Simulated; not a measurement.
# LaN3F: what a guessed cell relaxes into, part 3 of 3

The task: take a trial cell of LaN3F to zero force and stress.

DFT PBE, scalar-relativistic, plane waves, PAW. Earlier steps stand in the parts before.

## (4) Second relaxation, mesh chosen anew

input.yaml

```yaml
crystal:
  lattice:
    - [4.4398723421, 0.0, 0.0]
    - [0.0, 4.4398723421, 0.0]
    - [0.0, 0.0, 4.4398723421]
  atoms:
    - { symbol: La, position: [0.5, 0.5, 0.5] }
    - { symbol: "N", position: [0.5, 0.5, 0.0] }
    - { symbol: "N", position: [0.0, 0.5, 0.5] }
    - { symbol: "N", position: [0.5, 0.0, 0.5] }
    - { symbol: F, position: [0.0, 0.0, 0.0] }
basis:
  ecutwfc: 420
kpoints:
  mp_grid: { grid: [8, 8, 8] }
hamiltonian:
  xc: pbe
scf:
  occupations: { method: gaussian, width: 0.1 }
output:
  forces: true
  stress: true
  eigenvalues: true
relax:
  adjacent_minimum: "off"
  f_tol: 0.01
  max_steps: 80
  cell: { stress_tol: 0.05 }
```

On the command line:

```sh
$ dft run input.yaml --threads 1 --pin off --max-ram 2560MiB --backend cpu --events-out ev --progress --plain --runs-dir out
```

Standard output, cut to the lines that bear on the results:

```text
Warning: RAYON_NUM_THREADS=1 ignored (pool sized by the plan → 1); use --threads N
[...]
Pseudopotentials: kind: paw
Pseudopotential: La, paw, valence charge 11, recommended cutoff 420 eV (normal), La.paw
Pseudopotential: N, paw, valence charge 5, recommended cutoff 420 eV (normal), N.paw
Pseudopotential: F, paw, valence charge 7, recommended cutoff 420 eV (normal), F.paw
Functional definition: PBE
[...]
Crystal: 5 atoms, lattice volume = 87.521 Å³
[...]
  cell:  # Å, volume = 88.9824 Å³
    - [4.464450477388709, -1.05129945434341e-33, -1.364200377274292e-34]
    - [-1.05129945434341e-33, 4.464450477388709, 0.0]
    - [-1.364200377274292e-34, 0.0, 4.464450477388709]
  atoms:
    - { symbol: La, position: [0.5, 0.5, 0.5] }
    - { symbol: N, position: [0.5, 0.5, 1.0590343689794221e-38] }
    - { symbol: N, position: [-5.930592471888001e-38, 0.5, 0.5] }
    - { symbol: N, position: [0.5, 4.942160389177176e-38, 0.5] }
    - { symbol: F, position: [2.2310324052600102e-37, -5.29517184435453e-38, -4.602745536388811e-48] }
```

Wall time 35 s (1 thread of Intel Xeon at 2.70GHz, shared host); peak memory 0.42 GiB.

Relaxation path:

| step | energy from step 1 (eV/cell) | largest force component (eV/Å) | pressure (GPa) | volume (Å³) |
| --- | --- | --- | --- | --- |
| 1 | 0.0000 | 0.0000 | 0.34 | 87.52 |
| 2 | 0.0004 | 0.0000 | 0.22 | 87.98 |
| 3 | 0.0021 | 0.0000 | -0.02 | 88.81 |
| 4 | -0.0018 | 0.0000 | 0.05 | 88.81 |
| 5 | -0.0014 | 0.0000 | 0.01 | 88.98 |
| 6 | -0.0018 | 0.0000 | 0.01 | 88.98 |

Step 1 is the start. Steps 4, 6 each repeat the geometry before them on a plane-wave basis chosen anew, so the energy can jump there without any move. The walk judges its steps with a correction for the finite basis (Pulay term) that this column leaves out, so accepted steps can climb here and lower ones be refused.

|  | before | after | change |
| --- | --- | --- | --- |
| a (Å) | 4.440 | 4.464 | +0.6 % |
| b (Å) | 4.440 | 4.464 | +0.6 % |
| c (Å) | 4.440 | 4.464 | +0.6 % |
| volume (Å³/atom) | 17.50 | 17.80 | +1.7 % |
| shortest distance (Å) | 2.220 | 2.232 | +0.6 % |
| space group (0.01 Å) | Pm-3m | Pm-3m | same |

Forces and stress were held to the start's 48 operations: a distortion of lower symmetry was not tested.

## (5) Results

This closing draws on all 3 parts. Changes of volume or cell count from the first structure of part 1.

```
                                                              quantity                                                                      value
                                symmetry at the end (tolerance 0.05 Å)                                                space group Pm-3m (No. 221)
                                                     conventional cell  a = 4.464 Å, b = 4.464 Å, c = 4.464 Å, α = 90.00°, β = 90.00°, γ = 90.00°
                                                                volume                                                              17.80 Å³/atom
energy over the elements (uncorrected; H, N, O, F and Cl as molecules)                                                              +1.91 eV/atom
                                                       gap on the mesh                                                               none (metal)
```

What this shows: The space group Pm-3m (No. 221) is kept, and the volume per atom grows by 15.2 % from the first guess. The formation energy is positive, so the separate elements lie lower. No finished test with a distortion of lower symmetry is shown, so the end may be a saddle point. Spin-orbit coupling is left out for La. The final runs have no spin polarisation, so no magnetic state was tried and one may lie lower.
